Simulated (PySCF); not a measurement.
# C2H2N···Br-···CH3O: magnetic exchange, part 2 of 2

PySCF 2.14.0. Atoms count from 0. Earlier steps stand in the parts before.

## Step 7: Magnetic exchange: HF/def2-SVP, other SCF options

The job: settings as JSON, then the geometry in Å.

```
{"job": {"kind": "bs", "xc": "HF", "basis": "def2-SVP", "rks": true, "scf": {"diis_space": 4, "max_cycle": 100}}, "charge": -1, "high_spin_multiplicity": 3, "spin_sites": [[[0, 1, 2, 3, 4], 1], [[5, 6, 7, 8, 9], 1]]}
C      0.247500     0.108400    -2.664700
C     -1.106900     0.109100    -2.664800
N     -2.269600     0.108600    -2.664800
H      0.792700     1.034900    -2.664800
H      0.789500    -0.819900    -2.664800
C      0.247500     0.108400     2.313700
O      0.800500    -0.661000     3.296100
H      0.939600     0.772500     1.837800
H     -0.806700     0.312800     2.320300
H      0.118400    -1.182200     3.731600
Br     0.247500     0.108400    -0.175500
```

Level: HF/def2-SVP high-spin, broken-symmetry and restricted single points, gas phase.

The program printed:

```text
high-spin state, multiplicity 3
final grid: 95760 points
cycle   1  E = -2817.4571919423  dE = -4.259e-01  |g| = 4.898e-01  |ddm| = 2.615e+00
cycle   2  E = -2817.5547990863  dE = -9.761e-02  |g| = 3.312e-01  |ddm| = 8.877e-01
cycle   3  E = -2817.6009986623  dE = -4.620e-02  |g| = 7.972e-02  |ddm| = 3.269e-01
cycle   4  E = -2817.6061509040  dE = -5.152e-03  |g| = 3.798e-02  |ddm| = 1.478e-01
cycle   5  E = -2817.6074291027  dE = -1.278e-03  |g| = 1.654e-02  |ddm| = 6.901e-02
cycle   6  E = -2817.6079620254  dE = -5.329e-04  |g| = 1.017e-02  |ddm| = 4.509e-02
cycle   7  E = -2817.6082611375  dE = -2.991e-04  |g| = 7.091e-03  |ddm| = 3.183e-02
cycle   8  E = -2817.6084167208  dE = -1.556e-04  |g| = 5.797e-03  |ddm| = 1.946e-02
cycle   9  E = -2817.6085441818  dE = -1.275e-04  |g| = 5.066e-03  |ddm| = 1.749e-02
cycle  10  E = -2817.6086921489  dE = -1.480e-04  |g| = 4.139e-03  |ddm| = 2.450e-02
cycle  11  E = -2817.6087976661  dE = -1.055e-04  |g| = 3.309e-03  |ddm| = 2.241e-02
cycle  12  E = -2817.6088862021  dE = -8.854e-05  |g| = 2.163e-03  |ddm| = 2.857e-02
cycle  13  E = -2817.6089160175  dE = -2.982e-05  |g| = 1.428e-03  |ddm| = 1.762e-02
cycle  14  E = -2817.6089227622  dE = -6.745e-06  |g| = 1.039e-03  |ddm| = 7.546e-03
cycle  15  E = -2817.6089255983  dE = -2.836e-06  |g| = 7.504e-04  |ddm| = 5.336e-03
cycle  16  E = -2817.6089264034  dE = -8.050e-07  |g| = 5.686e-04  |ddm| = 1.745e-03
cycle  17  E = -2817.6089268783  dE = -4.749e-07  |g| = 4.487e-04  |ddm| = 2.019e-03
cycle  18  E = -2817.6089273629  dE = -4.847e-07  |g| = 3.634e-04  |ddm| = 1.588e-03
cycle  19  E = -2817.6089276557  dE = -2.928e-07  |g| = 2.956e-04  |ddm| = 1.185e-03
cycle  20  E = -2817.6089279495  dE = -2.938e-07  |g| = 2.443e-04  |ddm| = 1.200e-03
cycle  21  E = -2817.6089281303  dE = -1.808e-07  |g| = 2.007e-04  |ddm| = 8.567e-04
cycle  22  E = -2817.6089282256  dE = -9.525e-08  |g| = 1.715e-04  |ddm| = 5.731e-04
cycle  23  E = -2817.6089283343  dE = -1.088e-07  |g| = 1.469e-04  |ddm| = 6.494e-04
cycle  24  E = -2817.6089284241  dE = -8.976e-08  |g| = 1.250e-04  |ddm| = 5.790e-04
cycle  25  E = -2817.6089285000  dE = -7.586e-08  |g| = 1.030e-04  |ddm| = 6.234e-04
cycle  26  E = -2817.6089285634  dE = -6.342e-08  |g| = 7.725e-05  |ddm| = 6.616e-04
cycle  27  E = -2817.6089285821  dE = -1.868e-08  |g| = 5.912e-05  |ddm| = 3.045e-04
cycle  28  E = -2817.6089285943  dE = -1.229e-08  |g| = 4.116e-05  |ddm| = 3.758e-04
cycle  29  E = -2817.6089285973  dE = -3.000e-09  |g| = 3.360e-05  |ddm| = 1.652e-04
converged SCF energy = -2817.6089285973

broken-symmetry state, M_S = 0, start: spins of the second site flipped
final grid: 95760 points
cycle   1  E = -2817.6158046547  dE = -2.313e-02  |g| = 4.801e-02  |ddm| = 3.305e-01
cycle   2  E = -2817.6196570125  dE = -3.852e-03  |g| = 2.551e-02  |ddm| = 1.556e-01
cycle   3  E = -2817.6212408047  dE = -1.584e-03  |g| = 1.489e-02  |ddm| = 1.223e-01
cycle   4  E = -2817.6216254395  dE = -3.846e-04  |g| = 9.103e-03  |ddm| = 5.295e-02
cycle   5  E = -2817.6218805670  dE = -2.551e-04  |g| = 5.334e-03  |ddm| = 4.841e-02
cycle   6  E = -2817.6219540013  dE = -7.343e-05  |g| = 4.379e-03  |ddm| = 1.488e-02
cycle   7  E = -2817.6220162166  dE = -6.222e-05  |g| = 3.485e-03  |ddm| = 1.568e-02
cycle   8  E = -2817.6220844548  dE = -6.824e-05  |g| = 2.750e-03  |ddm| = 1.745e-02
cycle   9  E = -2817.6221188868  dE = -3.443e-05  |g| = 2.348e-03  |ddm| = 1.045e-02
cycle  10  E = -2817.6221526954  dE = -3.381e-05  |g| = 1.780e-03  |ddm| = 1.337e-02
cycle  11  E = -2817.6221765318  dE = -2.384e-05  |g| = 1.260e-03  |ddm| = 1.285e-02
cycle  12  E = -2817.6221875002  dE = -1.097e-05  |g| = 9.283e-04  |ddm| = 8.998e-03
cycle  13  E = -2817.6221940869  dE = -6.587e-06  |g| = 5.536e-04  |ddm| = 9.803e-03
cycle  14  E = -2817.6221953983  dE = -1.311e-06  |g| = 4.178e-04  |ddm| = 3.743e-03
cycle  15  E = -2817.6221958107  dE = -4.124e-07  |g| = 2.829e-04  |ddm| = 3.016e-03
cycle  16  E = -2817.6221959734  dE = -1.627e-07  |g| = 1.880e-04  |ddm| = 1.835e-03
cycle  17  E = -2817.6221960390  dE = -6.566e-08  |g| = 1.527e-04  |ddm| = 4.992e-04
cycle  18  E = -2817.6221960840  dE = -4.494e-08  |g| = 1.191e-04  |ddm| = 6.129e-04
cycle  19  E = -2817.6221961284  dE = -4.445e-08  |g| = 9.943e-05  |ddm| = 4.064e-04
cycle  20  E = -2817.6221961471  dE = -1.871e-08  |g| = 8.500e-05  |ddm| = 2.762e-04
cycle  21  E = -2817.6221961771  dE = -2.999e-08  |g| = 6.729e-05  |ddm| = 3.430e-04
cycle  22  E = -2817.6221961973  dE = -2.020e-08  |g| = 5.582e-05  |ddm| = 2.535e-04
cycle  23  E = -2817.6221962104  dE = -1.309e-08  |g| = 4.594e-05  |ddm| = 2.203e-04
cycle  24  E = -2817.6221962219  dE = -1.147e-08  |g| = 3.747e-05  |ddm| = 2.354e-04
cycle  25  E = -2817.6221962270  dE = -5.092e-09  |g| = 3.332e-05  |ddm| = 1.353e-04
converged SCF energy = -2817.6221962270

<S^2> high spin = 2.0968, broken symmetry = 0.9610
E(HS) - E(BS) = 2911.91 cm-1
J_noodleman = -2911.91 cm-1
J_unprojected = -1455.95 cm-1
J_yamaguchi = -2563.71 cm-1

restricted closed-shell singlet
final grid: 95760 points
cycle   1  E = -2817.5569661666  dE = -4.287e-02  |g| = 1.998e-01  |ddm| = 7.847e-01
cycle   2  E = -2817.5633394551  dE = -6.373e-03  |g| = 1.803e-01  |ddm| = 5.872e-01
cycle   3  E = -2817.5740681839  dE = -1.073e-02  |g| = 4.540e-02  |ddm| = 2.923e-01
cycle   4  E = -2817.5756053994  dE = -1.537e-03  |g| = 2.110e-02  |ddm| = 1.906e-01
cycle   5  E = -2817.5758402149  dE = -2.348e-04  |g| = 6.185e-03  |ddm| = 7.402e-02
cycle   6  E = -2817.5758727165  dE = -3.250e-05  |g| = 2.832e-03  |ddm| = 2.252e-02
cycle   7  E = -2817.5758798727  dE = -7.156e-06  |g| = 1.367e-03  |ddm| = 9.083e-03
cycle   8  E = -2817.5758814710  dE = -1.598e-06  |g| = 9.067e-04  |ddm| = 3.818e-03
cycle   9  E = -2817.5758821815  dE = -7.105e-07  |g| = 4.356e-04  |ddm| = 3.304e-03
cycle  10  E = -2817.5758823348  dE = -1.533e-07  |g| = 2.340e-04  |ddm| = 1.366e-03
cycle  11  E = -2817.5758823852  dE = -5.045e-08  |g| = 1.064e-04  |ddm| = 1.084e-03
cycle  12  E = -2817.5758823939  dE = -8.677e-09  |g| = 5.581e-05  |ddm| = 4.834e-04
converged SCF energy = -2817.5758823939
```

It took 24 s on 1 thread of Arm Neoverse N1, shared host; peak memory 0.36 GiB.

In short:

```tsv
quantity	value
J (Yamaguchi)	-2564 cm⁻¹
low less high spin, projected	-15.4 kcal/mol
closed shell less high spin (no spin gap: the broken-symmetry state lies far lower)	20.7 kcal/mol
```

## Step 8: Magnetic exchange (C3H5BrNO− (quintet)): CASSCF and SC-NEVPT2/def2-SVP (4,4), other SCF options

Settings changed since step 7:

```diff
@@ -1,2 +1,2 @@
-{"job": {"kind": "bs", "xc": "HF", "basis": "def2-SVP", "rks": true, "scf": {"diis_space": 4, "max_cycle": 100}}, "charge": -1, "high_spin_multiplicity": 3, "spin_sites": [[[0, 1, 2, 3, 4], 1], [[5, 6, 7, 8, 9], 1]]}
+{"job": {"kind": "cas", "basis": "def2-SVP", "active": "magnetic", "zfs": true, "scf": {"max_cycle": 99}, "max_cycle": 30}, "charge": -1, "high_spin_multiplicity": 5, "spin_sites": [[[0, 1, 2, 3, 4], 1], [[5, 6, 7, 8, 9], 1]]}
 C      0.247500     0.108400    -2.664700
```

Method: CASSCF and SC-NEVPT2/def2-SVP spin states, gas phase.

The program printed:

```text
start orbitals: natural orbitals of the high-spin HF determinant (converged)
active space: 4 electrons in 4 orbitals, 35 closed; orbitals optimised for multiplicities 5 3 1
macro   0  E = -2817.5142936412  dE =  0.000e+00  |g| = 3.179e-01
macro   1  E = -2817.5234535787  dE = -9.160e-03  |g| = 2.118e-01
macro   2  E = -2817.5274136018  dE = -3.960e-03  |g| = 4.976e-02
macro   3  E = -2817.5284688997  dE = -1.055e-03  |g| = 3.662e-02
macro   4  E = -2817.5292447126  dE = -7.758e-04  |g| = 2.734e-02
macro   5  E = -2817.5294847320  dE = -2.400e-04  |g| = 1.679e-02
macro   6  E = -2817.5296169749  dE = -1.322e-04  |g| = 1.036e-02
macro   7  E = -2817.5296889856  dE = -7.201e-05  |g| = 9.479e-03
macro   8  E = -2817.5297518991  dE = -6.291e-05  |g| = 8.272e-03
macro   9  E = -2817.5298290610  dE = -7.716e-05  |g| = 9.242e-03
macro  10  E = -2817.5301615999  dE = -3.325e-04  |g| = 2.674e-02
macro  11  E = -2817.5309515168  dE = -7.899e-04  |g| = 4.490e-02
macro  12  E = -2817.5328057436  dE = -1.854e-03  |g| = 8.282e-02
macro  13  E = -2817.5289184720  step rejected
macro  14  E = -2817.5333855762  dE = -5.798e-04  |g| = 1.045e-01
macro  15  E = -2817.5387676636  dE = -5.382e-03  |g| = 5.641e-02
macro  16  E = -2817.5432400954  dE = -4.472e-03  |g| = 3.951e-02
macro  17  E = -2817.5439860263  dE = -7.459e-04  |g| = 2.550e-02
macro  18  E = -2817.5452580951  dE = -1.272e-03  |g| = 2.818e-02
macro  19  E = -2817.5458077854  dE = -5.497e-04  |g| = 3.039e-02
macro  20  E = -2817.5476801422  dE = -1.872e-03  |g| = 3.487e-02
macro  21  E = -2817.5481671726  dE = -4.870e-04  |g| = 1.671e-02
macro  22  E = -2817.5484514759  dE = -2.843e-04  |g| = 1.018e-02
macro  23  E = -2817.5485059404  dE = -5.446e-05  |g| = 6.807e-03
macro  24  E = -2817.5486076752  dE = -1.017e-04  |g| = 7.998e-03
macro  25  E = -2817.5486913563  dE = -8.368e-05  |g| = 1.243e-02
macro  26  E = -2817.5488209022  dE = -1.295e-04  |g| = 1.240e-02
macro  27  E = -2817.5489032998  dE = -8.240e-05  |g| = 8.172e-03
macro  28  E = -2817.5489371866  dE = -3.389e-05  |g| = 3.147e-03
macro  29  E = -2817.5489450498  dE = -7.863e-06  |g| = 2.286e-03
macro  30  E = -2817.5489485102  dE = -3.460e-06  |g| = 1.723e-03
CASSCF not converged, mean energy = -2817.5489485102
2S+1 = 5  root 0  E(CAS) = -2817.38209497  E(NEVPT2) = -2818.30306642  occupations 1.000 1.000 1.000 1.000
2S+1 = 3  root 0  E(CAS) = -2817.61916237  E(NEVPT2) = -2818.56983242  occupations 1.935 1.000 1.000 0.065
2S+1 = 1  root 0  E(CAS) = -2817.64558819  E(NEVPT2) = -2818.60379175  occupations 1.935 1.556 0.444 0.065
```

Wall time 21 s (1 thread of Arm Neoverse N1, shared host); peak memory 0.36 GiB.

Diagnosis: the input is at fault (high-spin multiplicity too high), so numbers printed on the way are no properties; the log names what stopped the run.

## Step 9: Spin gaps side by side

J for H = −2J S1·S2; the gap is low spin less high spin (projected; unprojected where the broken-symmetry state collapsed; or NEVPT2):

```tsv
step	level	geometry	J (cm⁻¹)	gap (kcal/mol)	time
2	CASSCF and SC-NEVPT2/def2-SVP (2,2)	one	-3932	-22.5	17 s
3	HF/def2-SVP	one	-2563	-15.4	11 s
5	CASSCF and SC-NEVPT2/def2-SVP (6,6)	one	-3585	-20.5	6.4 s
6	CASSCF and SC-NEVPT2/def2-SVP, X2C (6,6) in tetrahydrofuran	one	-3181	-18.2	14 s
7	HF/def2-SVP, other SCF options	one	-2564	-15.4	24 s
```

CASSCF times leave out a start SCF that an earlier step had already made.

## Step 10: Outcome

What follows sums up all 2 parts.

| quantity | value |
| --- | --- |
| J (CASSCF) (step 2, CASSCF and SC-NEVPT2/def2-SVP (2,2)) | -3266 cm⁻¹ |
| J (NEVPT2) (step 2, CASSCF and SC-NEVPT2/def2-SVP (2,2)) | -3932 cm⁻¹ |
| low less high spin (NEVPT2) (step 2, CASSCF and SC-NEVPT2/def2-SVP (2,2)) | -22.5 kcal/mol |
| diradical index y0 (step 2, CASSCF and SC-NEVPT2/def2-SVP (2,2)) | 0.42 |
| J | -3932 (CASSCF and SC-NEVPT2/def2-SVP (2,2)) to -2563 cm⁻¹ (HF/def2-SVP) |
| runs | 1 failed, 0 ended on unsound input |

Step 4 is set aside for J and the spin gap: the broken-symmetry state has ⟨S²⟩ 0.36 where antiparallel sites give about 1.0, so the electrons meant to stay apart are largely paired. The levels with a meaningful J put the low-spin state lower (antiferromagnetic coupling), from -3932 to -2563 cm⁻¹.
